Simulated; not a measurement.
# LaP: band gap under strain, part 2 of 2

Plane waves, PAW.

## 8. -2.5 % strain along x alone: PBE

It is tetragonal, I4/mmm (No. 139); a = 4.296 Å, c = 5.925 Å in the conventional setting, 27.33 Å³ an atom. Near La stand 6 P at 2.96–3.04 Å; near P stand 6 La at 2.96–3.04 Å.

Input file input.yaml:

```yaml
crystal:
  lattice:
    - [0.0, 3.0374441269, 3.0374441269]
    - [2.9627230014, 0.0, 3.0374441269]
    - [2.9627230014, 3.0374441269, 0.0]
  atoms:
    - { symbol: La, position: [0.0, 0.0, 0.0] }
    - { symbol: P, position: [0.5, 0.5, 0.5] }
kpoints:
  mp_grid: { grid: [8, 8, 8] }
  band_path:
    path:
      - [0.0, 0.0, 0.0]
      - [0.5, 0.0, 0.5]
      - [0.625, 0.25, 0.625]
      - [0.375, 0.375, 0.75]
      - [0.5, 0.5, 0.5]
      - [0.5, 0.25, 0.75]
    npoints: 1
hamiltonian:
  xc: pbe
scf:
  occupations: { method: fermi_dirac, width: 0.02 }
  n_extra_bands: 4
output:
  forces: true
  stress: true
  eigenvalues: true
```

The program printed, shortened:

```text
Warning: RAYON_NUM_THREADS=4 ignored (pool sized by the plan → 4); use --threads N
scf.n_extra_bands = 4 over 8 filled bands (N_el = 16.0): the run solves 12 bands
[...]
Pseudopotentials: kind: paw
Pseudopotential: La, paw, valence charge 11, recommended cutoff 420 eV (normal), La.paw
Pseudopotential: P, paw, valence charge 5, recommended cutoff 420 eV (normal), P.paw
Functional definition: PBE
[...]
Crystal: 2 atoms, lattice volume = 54.669 Å³
Basis set: ecut = 420 eV, 1049 PW (Γ), exchange–correlation on 60×60×60 points (8 copies of the dense FFT grid, shifted against one another)
Bands: 12, of which v1, the nominal top of the filled ones, is band 8 counted from 1 (7 counted from 0)
Symmetry: 16 space group operations
Space group: I4/mmm (ITA 139), of the structure as read, at distance tolerance 3.8e-5 Å
k-points: 59 of 512
[...]
SCF iter   1: F=—  HF=-7008.945500 eV  |F-HF|=—  |Δ(HF+E_count)|=         —  Δρ=1.07e-3  dr2=1.30e-3  ethr=1.77e-3  ⟨swp⟩=5.4  Hψ=3879  notcnv=0
[...]
SCF iter   6: F=-7008.944546 eV  HF=-7008.944546 eV  |F-HF|=2.88e-10  |Δ(HF+E_count)|=   9.58e-9  Δρ=4.70e-6  dr2=5.97e-9  ethr=5.50e-10  ⟨swp⟩=4.1  Hψ=3725  notcnv=0
[...]
NSCF: frozen V_eff on 6 k-points
SCF converged after 6 iterations
Free energy (F): -7008.944546 eV
[...]
E sigma→0 (E₀):  -7008.944429 eV
Entropy (-TS):   -0.000233 eV (-0.117 meV/atom)
Fermi energy:    9.002090 eV
[...]
--- Forces (eV/Å), atoms counted from 1 ---
  atom   1  La     0.00000000     0.00000000     0.00000000
  atom   2  P      0.00000000     0.00000000     0.00000000
[...]
--- Stress (GPa, compression-positive) ---
        3.679089       0.000000       0.000000
        0.000000      -0.052812       0.000000
        0.000000      -0.000000      -0.052812
  P = ⅓ Tr σ = 1.1912 GPa (11.912 kbar)
--- Band table (eV; the first three rows and the last of 59) ---
  k-point 0: bands = ["-22.7665", "-6.2951", "-6.2855", "-6.2855", "-0.1875", "9.0384", "9.0384", "9.1281", "10.7085", "10.7085", "10.9174", "11.5525"]
[...]
```

Wall time 0.81 s (4 threads of an Arm CPU, shared host); peak memory 0.37 GiB.

At the PBE level the bands overlap by 0.23 eV: a metal or semimetal.

Band energies at the special points (eV, zero at the top of v, the last band that the electrons fill by count):

```
point    v−1      v      c   c+1
    Γ  -0.09   0.00   1.58  1.58
    X  -0.30  -0.23  -0.18  2.74
    U  -1.19  -1.06   1.24  2.66
    K  -1.19  -1.06   1.24  2.66
    L  -1.82  -1.82   2.33  2.60
    W  -1.20  -1.20   2.14  2.14
```

## 9. -2.5 % strain along x alone: r2SCAN

input.yaml: that of step 8 with these lines changed.

```diff
@@ -20,3 +20,3 @@
 hamiltonian:
-  xc: pbe
+  xc: r2scan
 scf:
```

The program printed, shortened:

```text
Warning: RAYON_NUM_THREADS=4 ignored (pool sized by the plan → 4); use --threads N
scf.n_extra_bands = 4 over 8 filled bands (N_el = 16.0): the run solves 12 bands
[...]
Pseudopotentials: kind: paw
Pseudopotential: La, paw, valence charge 11, recommended cutoff 500 eV (meta_gga), La.paw
Pseudopotential: P, paw, valence charge 5, recommended cutoff 500 eV (meta_gga), P.paw
Functional definition: r2SCAN
[...]
Crystal: 2 atoms, lattice volume = 54.669 Å³
Basis set: ecut = 500 eV, 1395 PW (Γ), exchange–correlation on 128×128×128 points (64 copies of the dense FFT grid, shifted against one another)
Bands: 12, of which v1, the nominal top of the filled ones, is band 8 counted from 1 (7 counted from 0)
Symmetry: 16 space group operations
Space group: I4/mmm (ITA 139), of the structure as read, at distance tolerance 3.8e-5 Å
k-points: 59 of 512
[...]
SCF iter   1: F=—  HF=-7027.435075 eV  |F-HF|=—  |Δ(HF+E_count)|=         —  Δρ=7.84e-3  dr2=6.18e-2  dr2_τ=8.19e-3  ethr=1.77e-3  ⟨swp⟩=5.5  Hψ=3998  notcnv=0
[...]
SCF iter   6: F=-7027.467661 eV  HF=-7027.467661 eV  |F-HF|=1.01e-8  |Δ(HF+E_count)|=   4.59e-7  Δρ=6.32e-6  dr2=1.19e-8  dr2_τ=2.02e-9  ethr=6.25e-10  ⟨swp⟩=5.7  Hψ=4500  notcnv=0
[...]
NSCF: frozen V_eff on 6 k-points
SCF converged after 6 iterations
Free energy (F): -7027.467661 eV
[...]
E sigma→0 (E₀):  -7027.467559 eV
Entropy (-TS):   -0.000205 eV (-0.103 meV/atom)
Fermi energy:    9.055742 eV
[...]
--- Forces (eV/Å), atoms counted from 1 ---
  atom   1  La     0.00000000     0.00000000    -0.00000000
  atom   2  P      0.00000000    -0.00000000     0.00000000
[...]
--- Stress (GPa, compression-positive) ---
        4.643247       0.000000       0.000000
        0.000000       0.671992       0.000000
        0.000000      -0.000000       0.671992
  P = ⅓ Tr σ = 1.9957 GPa (19.957 kbar)
--- Band table (eV; the first three rows and the last of 59) ---
  k-point 0: bands = ["-23.8665", "-6.9676", "-6.9568", "-6.9568", "-0.6330", "8.9905", "8.9905", "9.0884", "10.9196", "10.9196", "11.1343", "11.7371"]
[...]
```

It took 2.2 s on 4 threads of an Arm CPU, shared host; peak memory 0.52 GiB.

r2SCAN: no gap; the band counted as the lowest empty one dips 0.02 eV below the top of the last filled one.

Stress along x, y, z: 4.64, 0.67, 0.67 GPa (compression positive).

## 10. -2.5 % strain along x alone: HSE06

input.yaml: that of step 9 with these lines changed.

```diff
@@ -9,3 +9,3 @@
 kpoints:
-  mp_grid: { grid: [8, 8, 8] }
+  mp_grid: { grid: [6, 6, 6] }
   band_path:
@@ -20,3 +20,3 @@
 hamiltonian:
-  xc: r2scan
+  xc: hse06
 scf:
```

The program printed, shortened:

```text
Warning: output.stress: scf.convergence.dr2_threshold = 1e-7 eV (the SCF's general default) is looser than the 2e-10 eV advised for a printed stress (1e-10 eV for each atom of the cell: 2). What an SCF threshold leaves in a stress goes as its square root, and in the free energy as the [...]
Warning: output.stress: scf.exx.energy_threshold = 1e-6 eV is looser than the 2e-8 eV advised for a stress under a hybrid functional (1e-8 eV for each atom of the cell: 2). Every SCF of the exchange loop can meet its threshold on dr2 while the loop round them stops early: no threshold on [...]
Warning: RAYON_NUM_THREADS=4 ignored (pool sized by the plan → 4); use --threads N
scf.n_extra_bands = 4 over 8 filled bands (N_el = 16.0): the run solves 12 bands
[...]
Pseudopotentials: kind: paw
Pseudopotential: La, paw, valence charge 11, recommended cutoff 420 eV (normal), La.paw
Pseudopotential: P, paw, valence charge 5, recommended cutoff 420 eV (normal), P.paw
Functional definition: HSE06
[...]
Crystal: 2 atoms, lattice volume = 54.669 Å³
Basis set: ecut = 420 eV, 1049 PW (Γ), exchange–correlation on 60×60×60 points (8 copies of the dense FFT grid, shifted against one another)
[...]
hybrid outer 2: dexx = +8.837e-7 eV, tail = 9.06e-9 eV, Δε = 3.71e-3 eV (about 8.34e-5 eV left of the loop's levels)
NSCF: frozen V_eff on 6 k-points
hybrid SCF converged: 2 outer / 13 inner (+8 warm-up), last move |dexx| = 8.84e-7 eV, tail = 9.06e-9 eV
Stability not checked: this state was not tested for a lower state beside it, because the functional holds exact exchange (a hybrid, or Hartree-Fock), whose exchange loop this test does not read (fock_operator; see scf.lower_state_search)
Free energy (F): -7014.191980 eV
Frozen-core exchange: fock
[...]
E sigma→0 (E₀):  -7014.191763 eV
Entropy (-TS):   -0.000435 eV (-0.217 meV/atom)
Fermi energy:    8.980368 eV
[...]
--- Forces (eV/Å), atoms counted from 1 ---
  atom   1  La     0.00000000     0.00000000     0.00000000
  atom   2  P      0.00000000     0.00000000    -0.00000000
[...]
--- Stress (GPa, compression-positive) ---
        3.710171       0.000000       0.000000
        0.000000      -0.216951      -0.000000
        0.000000       0.000000      -0.216951
  P = ⅓ Tr σ = 1.0921 GPa (10.921 kbar)
--- Band table (eV; the first three rows and the last of 30) ---
  k-point 0: bands = ["-25.5852", "-7.9743", "-7.9555", "-7.9555", "-1.6137", "8.8862", "8.8862", "8.9945", "11.0126", "11.0126", "11.2452", "11.8346"]
[...]
```

It took 39 s on 4 threads of an Arm CPU, shared host; peak memory 1.6 GiB.

With HSE06 the filled and empty bands touch: the gap is zero within 0.02 eV.

## 11. Results

The summary covers parts 1 to 2.

Least gap in eV (negative: overlap):

```
                                         state    PBE  r2SCAN  HSE06
                   +5.8 % strain along z alone  -0.03    0.19   0.24
+5.8 % biaxial strain in x and y, free along z  -0.05    0.15   0.25
                   -2.5 % strain along x alone  -0.23   -0.02   0.01
```

Under +5.8 % strain along z alone and under +5.8 % biaxial strain in x and y, free along z PBE gives no gap, or under 0.02 eV, while HSE06 has one. Spin-orbit coupling is left out of the table, though the cell holds La (Z = 57); in an element this heavy it can shift bands and gaps by tenths of an eV.
